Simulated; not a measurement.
# LaW3F: a trial structure relaxed, part 2 of 3

Where does this trial cell of LaW3F go when cell and atoms are let free?

DFT PBE, scalar-relativistic, plane waves, PAW.

### 3 Rough relaxation on the coarse mesh

Input file input.yaml:

```yaml
crystal:
  lattice:
    - [4.24580566, 0.0, 0.0]
    - [0.0, 4.24580566, 0.0]
    - [0.0, 0.0, 4.24580566]
  atoms:
    - { symbol: La, position: [0.5, 0.5, 0.5] }
    - { symbol: W, position: [0.0, 0.0, 0.5] }
    - { symbol: W, position: [0.5, 0.0, 0.0] }
    - { symbol: W, position: [0.0, 0.5, 0.0] }
    - { symbol: F, position: [0.0, 0.0, 0.0] }
basis:
  ecutwfc: 420
kpoints:
  mp_grid: { grid: [4, 4, 4] }
hamiltonian:
  xc: pbe
scf:
  occupations: { method: gaussian, width: 0.1 }
  lower_state_search: "off"
output:
  forces: true
  stress: true
  eigenvalues: true
relax:
  adjacent_minimum: "off"
  f_tol: 0.04
  max_steps: 70
  cell: { stress_tol: 0.4 }
```

On the command line:

```console
> dft run input.yaml --threads 1 --pin off --max-ram 2048MiB --backend cpu --events-out ev --progress --plain --runs-dir out
```

Output:

```text
Warning: RAYON_NUM_THREADS=1 ignored (pool sized by the plan → 1); use --threads N
Engine: dft, aarch64-unknown-linux-gnu
Pseudopotentials: kind: paw
Pseudopotential: La, paw, valence charge 11, recommended cutoff 420 eV (normal), La.paw
Pseudopotential: W, paw, valence charge 14, recommended cutoff 420 eV (normal), W.paw
Pseudopotential: F, paw, valence charge 7, recommended cutoff 420 eV (normal), F.paw
Functional definition: PBE
  parameter kappa = 0.804
  parameter beta = 0.06672455060314922
  exchange = pbe_x(kappa = kappa, mu = beta*pi^2/3)
  correlation = pbe_c(beta = beta)
Crystal: 5 atoms, lattice volume = 76.539 Å³
Basis set: ecut = 420 eV, 1503 PW (Γ), exchange–correlation on 60×60×60 points (8 copies of the dense FFT grid, shifted against one another)
Bands: 36, of which v1, the nominal top of the filled ones, is band 30 counted from 1 (29 counted from 0)
Symmetry: 48 space group operations
Space group: Pm-3m (ITA 221), of the structure as read, at distance tolerance 4.2e-5 Å
k-points: 10 of 64
Non-local potential: La, projectors of the file, l = 0: 3, l = 1: 2, l = 2: 2, l = 3: 3
Non-local potential: W, projectors of the file, l = 0: 3, l = 1: 2, l = 2: 2, l = 3: 1
Non-local potential: F, projectors of the file, l = 0: 2, l = 1: 2, l = 2: 1
PAW form: soft (Blöchl's): semilocal exchange-correlation on the pseudo side does not see the compensation charge
PAW one-centre angular grid: La, 590 points (default); XC on 64 Gauss nodes
PAW one-centre angular grid: W, 590 points (default); XC on 64 Gauss nodes
PAW one-centre angular grid: F, 110 points (default); XC on 64 Gauss nodes
Initial density: superposition of atomic densities (neutral atoms: chi_scale 0, normalization atom), corrected by the library's trained network
Initial wavefunctions: pseudopotential atomic-orbital guess
Functional: x = pbe(κ = 0.804, μ = 0.2195149727645171), c = pbe(β = 0.06672455060314922)
SCF iter   1: F=—  HF=-38203.363187 eV  |F-HF|=—  |Δ(HF+E_count)|=         —  Δρ=2.26e-2  dr2=7.01e-1  ethr=1.77e-3  ⟨swp⟩=6.5  Hψ=1473  notcnv=0
preconditioner: auto → Kerker (q_TF=auto, 2.620 Å⁻¹)  [metal: Δε(μ)=0.049 eV  Ē_g=7.760 eV  σ=0.100 eV  W_gap=0.26  n_scr=26 (ndim 8)  ℏωp=24.0 eV  f_vac=0.000  D(μ)=8.63/eV (n_scr^D=122)]
SCF iter   2: F=—  HF=-38203.248068 eV  |F-HF|=—  |Δ(HF+E_count)|=   1.15e-1  Δρ=9.40e-3  dr2=1.45e-1  ethr=1.17e-3  ⟨swp⟩=2.7  Hψ=496  notcnv=0  defer=8
SCF iter   3: F=—  HF=-38203.219381 eV  |F-HF|=—  |Δ(HF+E_count)|=   2.87e-2  Δρ=2.49e-3  dr2=7.20e-3  ethr=2.41e-4  ⟨swp⟩=2.2  Hψ=503  notcnv=0  defer=8
SCF iter   4: F=—  HF=-38203.217722 eV  |F-HF|=—  |Δ(HF+E_count)|=   1.66e-3  Δρ=8.96e-4  dr2=3.83e-4  ethr=1.20e-5  ⟨swp⟩=2.0  Hψ=649  notcnv=0  defer=8
SCF iter   5: F=—  HF=-38203.217650 eV  |F-HF|=—  |Δ(HF+E_count)|=   7.20e-5  Δρ=1.88e-4  dr2=1.85e-5  ethr=6.39e-7  ⟨swp⟩=2.1  Hψ=507  notcnv=0  defer=8
SCF iter   6: F=—  HF=-38203.216655 eV  |F-HF|=—  |Δ(HF+E_count)|=   9.96e-4  Δρ=3.85e-5  dr2=6.41e-7  ethr=3.09e-8  ⟨swp⟩=2.0  Hψ=649  notcnv=0  defer=8
SCF iter   7: F=-38203.216655 eV  HF=-38203.216655 eV  |F-HF|=2.70e-9  |Δ(HF+E_count)|=   1.54e-7  Δρ=6.51e-6  dr2=2.17e-8  ethr=1.67e-10  ⟨swp⟩=10.2  Hψ=1920  notcnv=0
SCF 1 converged in 7 iterations: F = -38203.216655 eV  dr2 = 2.17e-8
relax step   1: F+E_penalty+E_count = -38203.21665477 eV  Δ(F+E_penalty+E_count) = +0.000e0 eV  max|allowed force component| = 6.900e-29 eV/Å  Δτ_max = 0.0000 Å  P = +32.317 GPa  Ω = 76.539 Å³  (7 SCF iters, dr2 threshold 1.00e-7 eV, accepted)
Crystal: 5 atoms, lattice volume = 88.287 Å³
Basis set: ecut = 420 eV, 1743 PW (Γ), exchange–correlation on 60×60×60 points (8 copies of the dense FFT grid, shifted against one another)
Initial density: handed on by an earlier stage of this run
Initial wavefunctions: those handed on with the density
SCF iter   1: F=—  HF=-38205.114908 eV  |F-HF|=—  |Δ(HF+E_count)|=         —  Δρ=4.04e-2  dr2=3.59e0  ethr=3.10e-3  ⟨swp⟩=10.9  Hψ=1837  notcnv=0
preconditioner: auto → Kerker (q_TF=auto, 2.558 Å⁻¹)  [metal: Δε(μ)=0.006 eV  Ē_g=7.121 eV  σ=0.100 eV  W_gap=0.04  n_scr=26 (ndim 8)  ℏωp=22.4 eV  f_vac=0.000  D(μ)=13.90/eV (n_scr^D=250)]
SCF iter   2: F=—  HF=-38204.582453 eV  |F-HF|=—  |Δ(HF+E_count)|=   5.32e-1  Δρ=1.57e-2  dr2=7.68e-1  ethr=3.10e-3  ⟨swp⟩=2.4  Hψ=481  notcnv=0  defer=6
SCF iter   3: F=—  HF=-38204.415303 eV  |F-HF|=—  |Δ(HF+E_count)|=   1.67e-1  Δρ=6.54e-3  dr2=9.19e-2  ethr=1.28e-3  ⟨swp⟩=2.5  Hψ=504  notcnv=0  defer=6
SCF iter   4: F=—  HF=-38204.387619 eV  |F-HF|=—  |Δ(HF+E_count)|=   2.77e-2  Δρ=1.36e-3  dr2=8.24e-4  ethr=1.53e-4  ⟨swp⟩=2.2  Hψ=686  notcnv=0  defer=6
SCF iter   5: F=—  HF=-38204.387862 eV  |F-HF|=—  |Δ(HF+E_count)|=   2.44e-4  Δρ=2.97e-4  dr2=3.94e-5  ethr=1.37e-6  ⟨swp⟩=2.1  Hψ=614  notcnv=0  defer=6
SCF iter   6: F=—  HF=-38204.387840 eV  |F-HF|=—  |Δ(HF+E_count)|=   2.24e-5  Δρ=6.12e-5  dr2=3.06e-6  ethr=6.56e-8  ⟨swp⟩=2.0  Hψ=643  notcnv=0  defer=6
SCF iter   7: F=-38204.387840 eV  HF=-38204.387840 eV  |F-HF|=7.33e-8  |Δ(HF+E_count)|=   2.23e-7  Δρ=1.26e-5  dr2=1.34e-7  ethr=8.33e-10  ⟨swp⟩=10.1  Hψ=2094  notcnv=0
the search or the solves at the SCF's close seem to have found levels that the self-consistency loop had missed (the run counts 3). By its estimate they hold under 1e-12 electrons; where the run keeps them, the occupations were computed again with them
SCF 2 converged in 7 iterations: F = -38204.387840 eV  dr2 = 1.34e-7
relax step   2: F+E_penalty+E_count = -38204.38784017 eV  Δ(F+E_penalty+E_count) = -1.171e0 eV  max|allowed force component| = 8.099e-30 eV/Å  Δτ_max = 0.0000 Å  P = +3.340 GPa  Ω = 88.287 Å³  energy of the carried Pulay correction = -1.256e-2 eV  (7 SCF iters, dr2 threshold 5.00e-7 eV, accepted)
Crystal: 5 atoms, lattice volume = 89.875 Å³
Basis set: ecut = 420 eV, 1791 PW (Γ), exchange–correlation on 60×60×60 points (8 copies of the dense FFT grid, shifted against one another)
iter 1 solved again at ethr=6.49e-5 eV; its pass at ethr=3.10e-3 eV (dr2=3.89e-2 eV) is discarded
SCF iter   1: F=—  HF=-38204.415476 eV  |F-HF|=—  |Δ(HF+E_count)|=         —  Δρ=4.20e-3  dr2=3.98e-2  ethr=6.49e-5  ⟨swp⟩=1.0  Hψ=1934  notcnv=0
preconditioner: auto → Kerker (q_TF=auto, 2.551 Å⁻¹)  [metal: Δε(μ)=0.056 eV  Ē_g=6.925 eV  σ=0.100 eV  W_gap=0.29  n_scr=26 (ndim 8)  ℏωp=22.2 eV  f_vac=0.000  D(μ)=12.05/eV (n_scr^D=178)]
SCF iter   2: F=—  HF=-38204.409221 eV  |F-HF|=—  |Δ(HF+E_count)|=   6.25e-3  Δρ=1.96e-3  dr2=1.26e-2  ethr=6.49e-5  ⟨swp⟩=1.9  Hψ=497  notcnv=0
SCF iter   3: F=—  HF=-38204.406143 eV  |F-HF|=—  |Δ(HF+E_count)|=   3.08e-3  Δρ=5.97e-4  dr2=6.61e-4  ethr=2.10e-5  ⟨swp⟩=2.3  Hψ=608  notcnv=0
SCF iter   4: F=—  HF=-38204.405964 eV  |F-HF|=—  |Δ(HF+E_count)|=   1.79e-4  Δρ=1.89e-4  dr2=2.09e-5  ethr=1.10e-6  ⟨swp⟩=2.0  Hψ=556  notcnv=0
SCF iter   5: F=—  HF=-38204.406098 eV  |F-HF|=—  |Δ(HF+E_count)|=   1.34e-4  Δρ=5.01e-5  dr2=9.99e-7  ethr=3.48e-8  ⟨swp⟩=2.2  Hψ=656  notcnv=0
SCF iter   6: F=-38204.406099 eV  HF=-38204.406099 eV  |F-HF|=5.52e-9  |Δ(HF+E_count)|=   4.30e-7  Δρ=4.78e-6  dr2=2.05e-8  ethr=8.33e-10  ⟨swp⟩=8.4  Hψ=1854  notcnv=0
SCF 3 converged in 6 iterations: F = -38204.406099 eV  dr2 = 2.05e-8
relax step   3: F+E_penalty+E_count = -38204.40609875 eV  Δ(F+E_penalty+E_count) = -1.826e-2 eV  max|allowed force component| = 4.418e-29 eV/Å  Δτ_max = 0.0000 Å  P = +0.689 GPa  Ω = 89.875 Å³  energy of the carried Pulay correction = -1.412e-2 eV  (6 SCF iters, dr2 threshold 5.00e-7 eV, accepted)
Crystal: 5 atoms, lattice volume = 90.298 Å³
iter 1 solved again at ethr=4.60e-6 eV; its pass at ethr=3.10e-3 eV (dr2=2.76e-3 eV) is discarded
SCF iter   1: F=—  HF=-38204.407107 eV  |F-HF|=—  |Δ(HF+E_count)|=         —  Δρ=1.11e-3  dr2=2.81e-3  ethr=4.60e-6  ⟨swp⟩=2.4  Hψ=1924  notcnv=0
preconditioner: auto → Kerker (q_TF=auto, 2.549 Å⁻¹)  [metal: Δε(μ)=0.022 eV  Ē_g=6.923 eV  σ=0.100 eV  W_gap=0.13  n_scr=26 (ndim 8)  ℏωp=22.1 eV  f_vac=0.000  D(μ)=11.79/eV (n_scr^D=178)]
SCF iter   2: F=—  HF=-38204.406668 eV  |F-HF|=—  |Δ(HF+E_count)|=   4.39e-4  Δρ=5.05e-4  dr2=8.37e-4  ethr=4.60e-6  ⟨swp⟩=1.5  Hψ=411  notcnv=0
SCF iter   3: F=—  HF=-38204.406460 eV  |F-HF|=—  |Δ(HF+E_count)|=   2.08e-4  Δρ=1.67e-4  dr2=5.90e-5  ethr=1.39e-6  ⟨swp⟩=2.1  Hψ=584  notcnv=0
SCF iter   4: F=—  HF=-38204.406614 eV  |F-HF|=—  |Δ(HF+E_count)|=   1.54e-4  Δρ=7.36e-5  dr2=1.96e-6  ethr=9.83e-8  ⟨swp⟩=2.1  Hψ=634  notcnv=0
iter 5 did not close the SCF: its close was put off for the readings that it lacked (scf_convergence_deferred on its scf_iter line)
SCF iter   5: F=-38204.406614 eV  HF=-38204.406614 eV  |F-HF|=1.65e-8  |Δ(HF+E_count)|=   2.28e-7  Δρ=9.49e-6  dr2=4.73e-8  ethr=3.27e-9  ⟨swp⟩=2.0  Hψ=602  notcnv=0
SCF iter   6: F=-38204.406614 eV  HF=-38204.406614 eV  |F-HF|=2.84e-10  |Δ(HF+E_count)|=   9.80e-9  Δρ=1.69e-6  dr2=1.50e-9  ethr=7.89e-11  ⟨swp⟩=4.2  Hψ=1487  notcnv=0
SCF 4 converged in 6 iterations: F = -38204.406614 eV  dr2 = 1.50e-9
relax step   4: F+E_penalty+E_count = -38204.40661415 eV  Δ(F+E_penalty+E_count) = -5.154e-4 eV  max|allowed force component| = 9.782e-30 eV/Å  Δτ_max = 0.0000 Å  P = +0.015 GPa  Ω = 90.298 Å³  energy of the carried Pulay correction = -1.453e-2 eV  (6 SCF iters, dr2 threshold 5.00e-7 eV, accepted)
Initial wavefunctions: pseudopotential atomic-orbital guess (no wavefunctions were taken with the density)
iter 1 solved again at ethr=1.39e-6 eV; its pass at ethr=3.10e-3 eV (dr2=8.33e-4 eV) is discarded
SCF iter   1: F=—  HF=-38204.443679 eV  |F-HF|=—  |Δ(HF+E_count)|=         —  Δρ=1.57e-3  dr2=3.78e-4  ethr=1.39e-6  ⟨swp⟩=3.0  Hψ=2454  notcnv=0
preconditioner: auto → Kerker (q_TF=auto, 2.549 Å⁻¹)  [metal: Δε(μ)=0.026 eV  Ē_g=6.922 eV  σ=0.100 eV  W_gap=0.14  n_scr=26 (ndim 8)  ℏωp=22.1 eV  f_vac=0.000  D(μ)=11.70/eV (n_scr^D=170)]
SCF iter   2: F=—  HF=-38204.443853 eV  |F-HF|=—  |Δ(HF+E_count)|=   1.73e-4  Δρ=6.51e-4  dr2=5.05e-5  ethr=6.30e-7  ⟨swp⟩=2.0  Hψ=465  notcnv=0
SCF iter   3: F=—  HF=-38204.444099 eV  |F-HF|=—  |Δ(HF+E_count)|=   2.46e-4  Δρ=2.01e-4  dr2=1.29e-5  ethr=8.41e-8  ⟨swp⟩=2.2  Hψ=585  notcnv=0
SCF iter   4: F=—  HF=-38204.444109 eV  |F-HF|=—  |Δ(HF+E_count)|=   1.00e-5  Δρ=2.09e-5  dr2=2.06e-7  ethr=2.15e-8  ⟨swp⟩=2.0  Hψ=506  notcnv=0
SCF iter   5: F=—  HF=-38204.444104 eV  |F-HF|=—  |Δ(HF+E_count)|=   5.49e-6  Δρ=4.74e-6  dr2=3.89e-8  ethr=3.43e-10  ⟨swp⟩=2.0  Hψ=577  notcnv=0
SCF iter   6: F=-38204.444104 eV  HF=-38204.444104 eV  |F-HF|=1.44e-9  |Δ(HF+E_count)|=   8.79e-9  Δρ=1.32e-6  dr2=1.80e-9  ethr=5.33e-12  ⟨swp⟩=5.0  Hψ=1716  notcnv=0
SCF 5 converged in 6 iterations: F = -38204.444104 eV  dr2 = 1.80e-9
relax step   5: F+E_penalty+E_count = -38204.44410353 eV  Δ(F+E_penalty+E_count) = -3.749e-2 eV  max|allowed force component| = 6.929e-30 eV/Å  Δτ_max = 0.0000 Å  P = +0.650 GPa  Ω = 90.298 Å³  stress off target by 6.50e-1 GPa  SCF on the basis re-selected at this cell (its energy is not comparable with the rows above)  (6 SCF iters)
basis re-selected at this cell: Δ(F+E_penalty+E_count) = -3.749e-2 eV, ΔP = +0.635 GPa vs the last step (what re-selecting the basis moved, of the pressure what is left beyond the Pulay correction that the steps carried, after the strain that the cell walked since its last selection, with what the two solves' SCF thresholds leave and, on support functions, any second-order correction that the steps lacked; it is no measure of the basis error at this ecutwfc). This SCF's stress stands 6.50e-1 GPa from its target on what of the cell is left free (relax.cell.stress_tol is 4.00e-1 GPa) and its largest allowed force component is 6.93e-30 eV/Å (relax.f_tol is 4.00e-2 eV/Å): not within both, so this SCF does not close the relaxation
Crystal: 5 atoms, lattice volume = 90.708 Å³
iter 1 solved again at ethr=4.25e-6 eV; its pass at ethr=3.10e-3 eV (dr2=2.55e-3 eV) is discarded
SCF iter   1: F=—  HF=-38204.444992 eV  |F-HF|=—  |Δ(HF+E_count)|=         —  Δρ=1.10e-3  dr2=2.67e-3  ethr=4.25e-6  ⟨swp⟩=2.1  Hψ=1786  notcnv=0
preconditioner: auto → Kerker (q_TF=auto, 2.547 Å⁻¹)  [metal: Δε(μ)=0.023 eV  Ē_g=6.905 eV  σ=0.100 eV  W_gap=0.13  n_scr=26 (ndim 8)  ℏωp=22.1 eV  f_vac=0.000  D(μ)=11.76/eV (n_scr^D=170)]
SCF iter   2: F=—  HF=-38204.444579 eV  |F-HF|=—  |Δ(HF+E_count)|=   4.12e-4  Δρ=4.75e-4  dr2=7.44e-4  ethr=4.25e-6  ⟨swp⟩=1.5  Hψ=406  notcnv=0
SCF iter   3: F=—  HF=-38204.444392 eV  |F-HF|=—  |Δ(HF+E_count)|=   1.87e-4  Δρ=1.72e-4  dr2=7.38e-5  ethr=1.24e-6  ⟨swp⟩=1.7  Hψ=465  notcnv=0
SCF iter   4: F=—  HF=-38204.444568 eV  |F-HF|=—  |Δ(HF+E_count)|=   1.75e-4  Δρ=7.71e-5  dr2=2.20e-6  ethr=1.23e-7  ⟨swp⟩=2.0  Hψ=642  notcnv=0
iter 5 did not close the SCF: its close was put off for the readings that it lacked (scf_convergence_deferred on its scf_iter line)
SCF iter   5: F=-38204.444568 eV  HF=-38204.444568 eV  |F-HF|=3.33e-8  |Δ(HF+E_count)|=   2.97e-7  Δρ=1.05e-5  dr2=5.36e-8  ethr=3.66e-9  ⟨swp⟩=2.1  Hψ=564  notcnv=0
SCF iter   6: F=-38204.444568 eV  HF=-38204.444568 eV  |F-HF|=2.04e-10  |Δ(HF+E_count)|=   1.09e-9  Δρ=2.00e-6  dr2=2.07e-9  ethr=8.94e-11  ⟨swp⟩=3.2  Hψ=1393  notcnv=0
SCF 6 converged in 6 iterations: F = -38204.444568 eV  dr2 = 2.07e-9
relax step   6: F+E_penalty+E_count = -38204.44456810 eV  Δ(F+E_penalty+E_count) = -4.646e-4 eV  max|allowed force component| = 3.708e-30 eV/Å  Δτ_max = 0.0000 Å  P = +0.036 GPa  Ω = 90.708 Å³  energy of the carried Pulay correction = -4.087e-4 eV  (6 SCF iters, dr2 threshold 5.00e-7 eV, accepted)
Basis set: ecut = 420 eV, 1791 PW (Γ), exchange–correlation on 64×64×64 points (8 copies of the dense FFT grid, shifted against one another)
iter 1 solved again at ethr=4.45e-7 eV; its pass at ethr=3.10e-3 eV (dr2=2.67e-4 eV) is discarded
SCF iter   1: F=—  HF=-38204.444879 eV  |F-HF|=—  |Δ(HF+E_count)|=         —  Δρ=3.93e-5  dr2=2.13e-7  ethr=4.45e-7  ⟨swp⟩=3.1  Hψ=2512  notcnv=0
eigensolver tolerance schedule: the retry pair's looser diagonalisation over-reported the residual by 1253.62 of it (diagonalisation noise at 0.22 of the residual, at the tolerance the schedule requests for it); recorded, not acted on — ethr = c·dr2/N_el stays at c = 1.0e-1
preconditioner: auto → Kerker (q_TF=auto, 2.547 Å⁻¹)  [metal: Δε(μ)=0.026 eV  Ē_g=6.904 eV  σ=0.100 eV  W_gap=0.15  n_scr=26 (ndim 8)  ℏωp=22.1 eV  f_vac=0.000  D(μ)=11.67/eV (n_scr^D=170)]
SCF iter   2: F=—  HF=-38204.444944 eV  |F-HF|=—  |Δ(HF+E_count)|=   6.48e-5  Δρ=2.17e-5  dr2=7.89e-8  ethr=3.55e-10  ⟨swp⟩=3.0  Hψ=945  notcnv=0
SCF iter   3: F=—  HF=-38204.444944 eV  |F-HF|=—  |Δ(HF+E_count)|=   3.64e-7  Δρ=1.14e-5  dr2=1.57e-8  ethr=1.31e-10  ⟨swp⟩=2.0  Hψ=433  notcnv=0
iter 4 did not close the SCF: its close was put off for the readings that it lacked (scf_convergence_deferred on its scf_iter line)
SCF iter   4: F=-38204.444944 eV  HF=-38204.444944 eV  |F-HF|=3.57e-9  |Δ(HF+E_count)|=   1.82e-7  Δρ=1.78e-6  dr2=4.26e-10  ethr=2.61e-11  ⟨swp⟩=2.0  Hψ=581  notcnv=0
iter 5 did not close the SCF: its close was put off for the readings that it lacked (scf_convergence_deferred on its scf_iter line)
SCF iter   5: F=-38204.444944 eV  HF=-38204.444944 eV  |F-HF|=0.00e0  |Δ(HF+E_count)|=   3.59e-9  Δρ=1.47e-7  dr2=1.56e-11  ethr=1.00e-12  ⟨swp⟩=2.0  Hψ=587  notcnv=0
SCF iter   6: F=-38204.444944 eV  HF=-38204.444944 eV  |F-HF|=2.18e-11  |Δ(HF+E_count)|=  7.28e-12  Δρ=2.60e-8  dr2=1.03e-12  ethr=1.00e-12  ⟨swp⟩=3.4  Hψ=1071  notcnv=0
SCF 7 converged in 6 iterations: F = -38204.444944 eV  dr2 = 1.03e-12
relax step   7: F+E_penalty+E_count = -38204.44494433 eV  Δ(F+E_penalty+E_count) = -3.762e-4 eV  max|allowed force component| = 1.294e-29 eV/Å  Δτ_max = 0.0000 Å  P = +0.037 GPa  Ω = 90.708 Å³  stress off target by 3.66e-2 GPa  SCF on the basis re-selected at this cell (its energy is not comparable with the rows above)  (6 SCF iters)
basis re-selected at this cell: Δ(F+E_penalty+E_count) = -3.762e-4 eV, ΔP = +0.001 GPa vs the last step (what re-selecting the basis moved, of the pressure what is left beyond the Pulay correction that the steps carried, after the strain that the cell walked since its last selection, with what the two solves' SCF thresholds leave and, on support functions, any second-order correction that the steps lacked; it is no measure of the basis error at this ecutwfc). The dense FFT grid was sized anew with the basis: this SCF ran on 32×32×32 points, the steps before it on 30×30×30, so part of this shift can come from that change (see relax.cell in the input reference). This SCF's stress stands 3.66e-2 GPa from its target on what of the cell is left free (relax.cell.stress_tol is 4.00e-1 GPa) and its largest allowed force component is 1.29e-29 eV/Å (relax.f_tol is 4.00e-2 eV/Å): within both
SCF converged after 6 iterations
Free energy (F): -38204.444944 eV
Harris-Foulkes:  -38204.444944 eV  (|F-HF|=2.18e-11)
Internal energy: -38204.386615 eV  (E = F + TS)
E sigma→0 (E₀):  -38204.415779 eV
Entropy (-TS):   -0.058330 eV (-11.666 meV/atom)
Fermi energy:    17.009958 eV
--- Per-component energies (eV) ---
  E_band       = -434.133585
  E_kinetic    = 1742.704309
  E_local      = -3331.617683  (includes V_loc(G=0)·N_el)
  E_nonlocal   = 178.124787
  E_hartree    = 1219.958676
  E_xc         = -1013.719897
  E_vxc        = -958.407031  (∫ρ·V_xc dr)
  E_paw        = -31305.072612  (= ΣΔE_a)
  E_vpaw       = -504.857113  (= ΣTr[D̂ρ^β])
  E_aug_tail   = 0.001766  (compensation charges beyond the density's cutoff)
  E_ewald      = -5694.765960
  E_smearing   = -0.058330  (= −TS)
  E_closure    = -0.000000  (closes the sum)
  Σ components = -38204.444944   (vs F -38204.444944, Δ=0.00e0)
--- Forces (eV/Å), atoms counted from 1 ---
  atom   1  La     0.00000000     0.00000000     0.00000000
  atom   2  W      0.00000000    -0.00000000    -0.00000000
  atom   3  W      0.00000000    -0.00000000     0.00000000
  atom   4  W     -0.00000000     0.00000000    -0.00000000
  atom   5  F     -0.00000000    -0.00000000    -0.00000000
  max |Σ_I F_I| component: 1.42e-29 eV/Å
--- Stress (GPa, compression-positive) ---
        0.036646       0.000000      -0.000000
        0.000000       0.036646      -0.000000
       -0.000000      -0.000000       0.036646
  P = ⅓ Tr σ = 0.0366 GPa (0.366 kbar)
--- Band table (eV; the first three rows and the last of 10) ---
  k-point 0: bands = ["-57.4023", "-57.3772", "-57.3772", "-21.9974", "-21.9974", "-21.9974", "-21.4141", "-21.4141", "-21.4141", "-21.4051", "-21.4051", "-21.4051", "-14.1067", "-11.8327", "1.9867", "1.9867", "1.9867", "6.9436", "6.9436", "6.9436", "11.1008", "12.9553", "12.9553", "13.3440", "13.3440", "13.3440", "16.3428", "16.5355", "16.5355", "16.5355", "17.8275", "17.8275", "19.7981", "19.8606", "19.8606", "19.8606"]
  k-point 1: bands = ["-57.3991", "-57.3804", "-57.3772", "-21.9999", "-21.9894", "-21.9894", "-21.4355", "-21.4191", "-21.4191", "-21.4084", "-21.4084", "-21.4067", "-14.0924", "-11.7406", "1.7994", "1.9612", "1.9612", "6.3500", "6.8735", "6.8735", "11.9500", "13.4722", "13.5241", "13.5939", "13.9909", "13.9909", "16.0146", "16.4977", "16.9267", "16.9267", "17.5577", "17.7767", "17.9291", "17.9291", "18.7072", "19.2882"]
  k-point 2: bands = ["-57.3939", "-57.3855", "-57.3772", "-22.0024", "-21.9811", "-21.9811", "-21.4568", "-21.4268", "-21.4268", "-21.4092", "-21.4092", "-21.4082", "-14.0780", "-11.6471", "1.6245", "1.9360", "1.9360", "5.8365", "6.8072", "6.8072", "13.3364", "13.7767", "13.9748", "14.4660", "15.3515", "15.3515", "15.3955", "15.8205", "16.0783", "16.0783", "16.9092", "17.1587", "17.5183", "17.5183", "18.1196", "19.5270"]
  k-point 9: bands = ["-57.3855", "-57.3855", "-57.3855", "-22.3219", "-21.8330", "-21.8330", "-21.5421", "-21.5421", "-21.5421", "-21.3155", "-21.3155", "-21.3155", "-14.0800", "-11.2935", "1.8452", "1.8452", "1.8452", "5.5782", "5.5782", "5.5782", "13.3272", "13.3272", "13.3272", "14.3747", "15.8704", "15.8704", "15.8704", "17.1748", "17.1748", "18.3241", "18.3241", "18.3241", "18.7834", "18.7834", "18.7834", "19.1671"]
--- Relaxed structure (5 steps of the walk, 5 accepted, 2 SCFs on fresh bases) ---
  F+E_penalty+E_count = -38204.44494433 eV   max|allowed force component| = 1.294e-29 eV/Å   (the final SCF, on the basis selected at the relaxed cell)
  cell:  # Å, volume = 90.7076 Å³
    - [4.493118085467434, 1.396299209680746e-33, -2.311115933264683e-33]
    - [3.6913657267422018e-34, 4.493118085467434, 8.024708101613482e-36]
    - [-1.925929944387236e-33, 8.024708101613482e-36, 4.493118085467434]
  atoms:
    - { symbol: La, position: [0.5, 0.5, 0.5] }
    - { symbol: W, position: [9.67696328341925e-35, 1.935392656679237e-34, 0.5] }
    - { symbol: W, position: [0.5, 1.935392656678979e-34, -9.676963283396892e-35] }
    - { symbol: W, position: [2.177316738764447e-34, 0.5, 8.467342872972279e-35] }
    - { symbol: F, position: [1.8507192279495682e-33, -4.838481641684039e-35, 2.4192408208480196e-35] }
```

Wall time 13 s (1 thread of Arm Neoverse V2, shared host); peak memory 0.37 GiB.

The steps of the relaxation:

| step | E - E(step 1) (eV/cell) | largest force component (eV/Å) | pressure (GPa) | volume (Å³) |
| --- | --- | --- | --- | --- |
| 1 | 0.0000 | 0.0000 | 32.32 | 76.54 |
| 2 | -1.1712 | 0.0000 | 3.34 | 88.29 |
| 3 | -1.1894 | 0.0000 | 0.69 | 89.88 |
| 4 | -1.1900 | 0.0000 | 0.01 | 90.30 |
| 5 | -1.2274 | 0.0000 | 0.65 | 90.30 |
| 6 | -1.2279 | 0.0000 | 0.04 | 90.71 |
| 7 | -1.2283 | 0.0000 | 0.04 | 90.71 |

Step 1 is the start. Steps 5, 7 each repeat the geometry before them on a plane-wave basis chosen anew, so the energy can jump there without any move.

|  | before | after | change |
| --- | --- | --- | --- |
| a (Å) | 4.246 | 4.493 | +5.8 % |
| b (Å) | 4.246 | 4.493 | +5.8 % |
| c (Å) | 4.246 | 4.493 | +5.8 % |
| volume (Å³/atom) | 15.31 | 18.14 | +18.5 % |
| shortest distance (Å) | 2.123 | 2.247 | +5.8 % |
| space group (0.01 Å) | Pm-3m | Pm-3m | same |

The run keeps the 48 symmetry operations of the start, so it could not have lowered the symmetry.

(Continued in part 3 of 3.)
